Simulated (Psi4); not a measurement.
# AlCNClOF (SMILES O=C=[N][Al]([F])[Cl]) at wB97X-V/cc-pVDZ

What is the vertical singlet–triplet gap of AlCNClOF at wB97X-V/cc-pVDZ? 

The calculation is run with Psi4 1.11.

1 further run of the same task is left out (set aside as unsound or not needed). Runs told in other sessions of the task aren't counted.

## Step 1: The structure to begin with

The species is AlCNClOF (6 atoms), meant as a singlet with charge 0. SMILES: `O=C=[N][Al]([F])[Cl]`. The shape is that of a PBE0-D4/def2-TZVP optimisation. This is one conformer, not always the lowest.

Bond lengths: O1–C2 1.162 Å, C2–N3 1.197 Å, N3–Al4 1.741 Å, Al4–F5 1.632 Å, Al4–Cl6 2.064 Å. Angles: O1–C2–N3 179.5°, C2–N3–Al4 174.7°, N3–Al4–F5 119.2°, N3–Al4–Cl6 121.4°, F5–Al4–Cl6 119.4°.

## Step 2: The energy at wB97X-V/cc-pVDZ

Input file calclfno.xyz:

```xyz
6
CAlClFNO
O     -1.726000    -0.301300     2.353900
C     -1.034500    -0.244700     1.421600
N     -0.321400    -0.196300     0.461800
Al     0.694800     0.033100    -0.933400
F      1.379200    -1.268200    -1.642400
Cl     1.050000     1.913400    -1.707800
```

Input file run.py:

```python
import numpy as np
from ase.calculators.psi4 import Psi4
from ase.io import read

atoms = read('calclfno.xyz')
calc = Psi4(atoms=atoms, method='wb97x-v', basis='cc-pVDZ', memory='2200MB', num_threads=1, charge=0, multiplicity=1, label='calc', reference='rks')
calc.psi4.set_options({'puream': True, 'e_convergence': 1e-09, 'd_convergence': 1e-08, 'scf_type': 'pk', 'dft_radial_points': 99, 'dft_spherical_points': 590})
atoms.calc = calc

print(f'energy: {atoms.get_potential_energy():.6f} eV')
```

Run with:

```sh
$ python run.py
```

calc.dat:

```text
[...]
  Running in c1 symmetry.
[...]
  Nuclear repulsion =  298.716656571062970
[...]
  Multiplicity = 1
[...]
  Nalpha       = 30
  Nbeta        = 30
[...]
    Number of basis functions: 92
[...]
   @RKS iter   1:  -970.35584201672771   -8.68740e-01   8.14540e-03 DIIS/ADIIS
[...]
   @RKS iter  13:  -970.56905075294480   -3.75167e-12   3.37275e-09 DIIS
[...]
    Orbital Energies [Eh]
    ---------------------
    Doubly Occupied:
       1A   -101.538122     2A    -56.173766     3A    -24.763402
       4A    -19.286476     5A    -14.444449     6A    -10.442174
       7A     -9.569252     8A     -7.321140     9A     -7.316577
      10A     -7.315747    11A     -4.342587    12A     -2.889862
      13A     -2.886086    14A     -2.885159    15A     -1.298874
      16A     -1.253734    17A     -1.074071    18A     -0.963641
      19A     -0.696273    20A     -0.626002    21A     -0.593284
      22A     -0.592887    23A     -0.583392    24A     -0.543108
      25A     -0.540536    26A     -0.510462    27A     -0.460313
      28A     -0.455795    29A     -0.422358    30A     -0.415824
[...]
  @RKS Final Energy:  -970.56905075294480
   => Energetics <=
    Nuclear Repulsion Energy =            298.7166565710629698
    One-Electron Energy =               -1934.9734359035387570
    Two-Electron Energy =                 723.2428465500894390
    DFT Exchange-Correlation Energy =     -57.8037601259787266
    Empirical Dispersion Energy =           0.0000000000000000
    VV10 Nonlocal Energy =                  0.2486421554203897
    Total Energy =                       -970.5690507529448041
[...]
 Multipole Moments:
 ------------------------------------------------------------------------------------
     Multipole            Electronic (a.u.)      Nuclear  (a.u.)        Total (a.u.)
 ------------------------------------------------------------------------------------
 L = 1.  Multiply by 2.5417464519 to convert [e a0] to [Debye]
 Dipole X            :          2.1159315           -2.0728114            0.0431201
 Dipole Y            :         -0.0322266            0.1651548            0.1329282
 Dipole Z            :         -2.8218228            2.7443706           -0.0774522
 Magnitude           :                                                    0.1597752
[...]
```

Standard output:

```text
energy: -26410.529103 eV
```

It took 2.3 min on 1 thread of Intel Xeon Platinum 8259CL at 2.50GHz (Skylake/Cascade Lake), shared host; peak memory 1.2 GiB.

## Step 3: The triplet

Input file calclfno.json:

```json
{
 "schema_name": "qcschema_input",
 "schema_version": 1,
 "molecule": {
  "schema_name": "qcschema_molecule",
  "schema_version": 2,
  "symbols": ["O", "C", "N", "Al", "F", "Cl"],
  "geometry": [-3.26166729, -0.56937448, 4.44822632, -1.95492168, -0.46241598, 2.68643466, -0.60735798, -0.37095324, 0.87267552, 1.31298171, 0.06254993, -1.76387036, 2.60631027, -2.39655067, -3.10368619, 1.98421243, 3.61580197, -3.22727428],
  "molecular_charge": 0,
  "molecular_multiplicity": 3,
  "fix_symmetry": "c1"
 },
 "driver": "energy",
 "model": {
  "method": "wb97x-v",
  "basis": "cc-pVDZ"
 },
 "keywords": {
  "reference": "uks",
  "puream": true,
  "e_convergence": 1e-09,
  "d_convergence": 1e-08,
  "scf_type": "pk",
  "dft_radial_points": 99,
  "dft_spherical_points": 590,
  "maxiter": 100
 }
}
```

Run with:

```sh
$ psi4 --qcschema calclfno.json -n 1 --memory 2200MB
```

stdout:

```text
[...]
  Running in c1 symmetry.
[...]
  Nuclear repulsion =  298.716656658185627
[...]
  Multiplicity = 3
[...]
  Nalpha       = 31
  Nbeta        = 29
[...]
    Number of basis functions: 92
[...]
   @UKS iter   1:  -969.99638898085243   -5.09287e-01   8.29891e-03 DIIS/ADIIS
[...]
   @UKS iter  29:  -970.32184424407876    1.18234e-11   8.04253e-09 DIIS
[...]
   @S^2 Observed:                2.025452520E+00
[...]
    Orbital Energies [Eh]
    ---------------------
    Alpha Occupied:
       1A   -101.520966     2A    -56.133671     3A    -24.741105
       4A    -19.358790     5A    -14.552635     6A    -10.431311
       7A     -9.551846     8A     -7.303854     9A     -7.298942
      10A     -7.298797    11A     -4.307732    12A     -2.853031
      13A     -2.852263    14A     -2.851778    15A     -1.316996
      16A     -1.277715    17A     -1.154549    18A     -0.946390
      19A     -0.755500    20A     -0.685584    21A     -0.667398
      22A     -0.653394    23A     -0.567364    24A     -0.541255
      25A     -0.525108    26A     -0.514904    27A     -0.504322
      28A     -0.492348    29A     -0.442516    30A     -0.436880
      31A     -0.174344
[...]
  @UKS Final Energy:  -970.32184424407876
   => Energetics <=
    Nuclear Repulsion Energy =            298.7166566581856273
    One-Electron Energy =               -1934.5156509679418377
    Two-Electron Energy =                 723.0108842446114750
    DFT Exchange-Correlation Energy =     -57.7819054849475648
    Empirical Dispersion Energy =           0.0000000000000000
    VV10 Nonlocal Energy =                  0.2481713060134018
    Total Energy =                       -970.3218442440787612
  UHF NO Occupations:
  HONO-2 :   29  A 1.9904648
  HONO-1 :   30  A 1.0000000
[...]
 Multipole Moments:
 ------------------------------------------------------------------------------------
     Multipole            Electronic (a.u.)      Nuclear  (a.u.)        Total (a.u.)
 ------------------------------------------------------------------------------------
 L = 1.  Multiply by 2.5417464519 to convert [e a0] to [Debye]
 Dipole X            :          1.3960848           -2.0728114           -0.6767266
 Dipole Y            :         -0.2355414            0.1651548           -0.0703866
 Dipole Z            :         -1.8294014            2.7443706            0.9149692
 Magnitude           :                                                    1.1402112
[...]
```

The result, in JSON:

```text
{
 "driver": "energy",
 "model": {
  "method": "wb97x-v",
  "basis": "cc-pVDZ"
 },
 "success": true,
 "return_result": -970.3218442440788,
 "properties": {
  "calcinfo_nbasis": 92,
  "calcinfo_nmo": 92,
  "calcinfo_nalpha": 31,
  "calcinfo_nbeta": 29,
  "calcinfo_natom": 6,
  "nuclear_repulsion_energy": 298.7166566581856,
  "return_energy": -970.3218442440788,
  "scf_one_electron_energy": -1934.5156509679418,
  "scf_two_electron_energy": 723.0108842446115,
  "scf_vv10_energy": 0.2481713060134018,
  "scf_xc_energy": -57.781905484947565,
  "scf_dipole_moment": [-0.6767265616456262, -0.07038655732660759, 0.914969163224256],
  "scf_total_energy": -970.3218442440788,
  "scf_iterations": 29
 }
}
```

Wall time 4.7 min (1 thread of Intel Xeon Platinum 8259CL at 2.50GHz (Skylake/Cascade Lake), shared host); peak memory 1.2 GiB.

## Step 4: Outcome

At wB97X-V/cc-pVDZ:

| quantity | value |
| --- | --- |
| singlet: total energy | -970.56905 Eh |
| singlet: dipole moment | 0.41 D |
| singlet: HOMO energy | -11.32 eV |
| singlet: LUMO energy | 1.02 eV |
| singlet: HOMO–LUMO gap | 12.34 eV |
| triplet: total energy | -970.32184 Eh |
| triplet: dipole moment | 2.90 D |
| triplet: HOMO energy (highest over α and β) | -4.74 eV |
| triplet: ⟨S²⟩ | 2.025 |
| vertical energy of the triplet above the singlet | 6.727 eV |

**Reading.** At this shape the triplet lies 6.73 eV (155 kcal/mol) above the singlet.
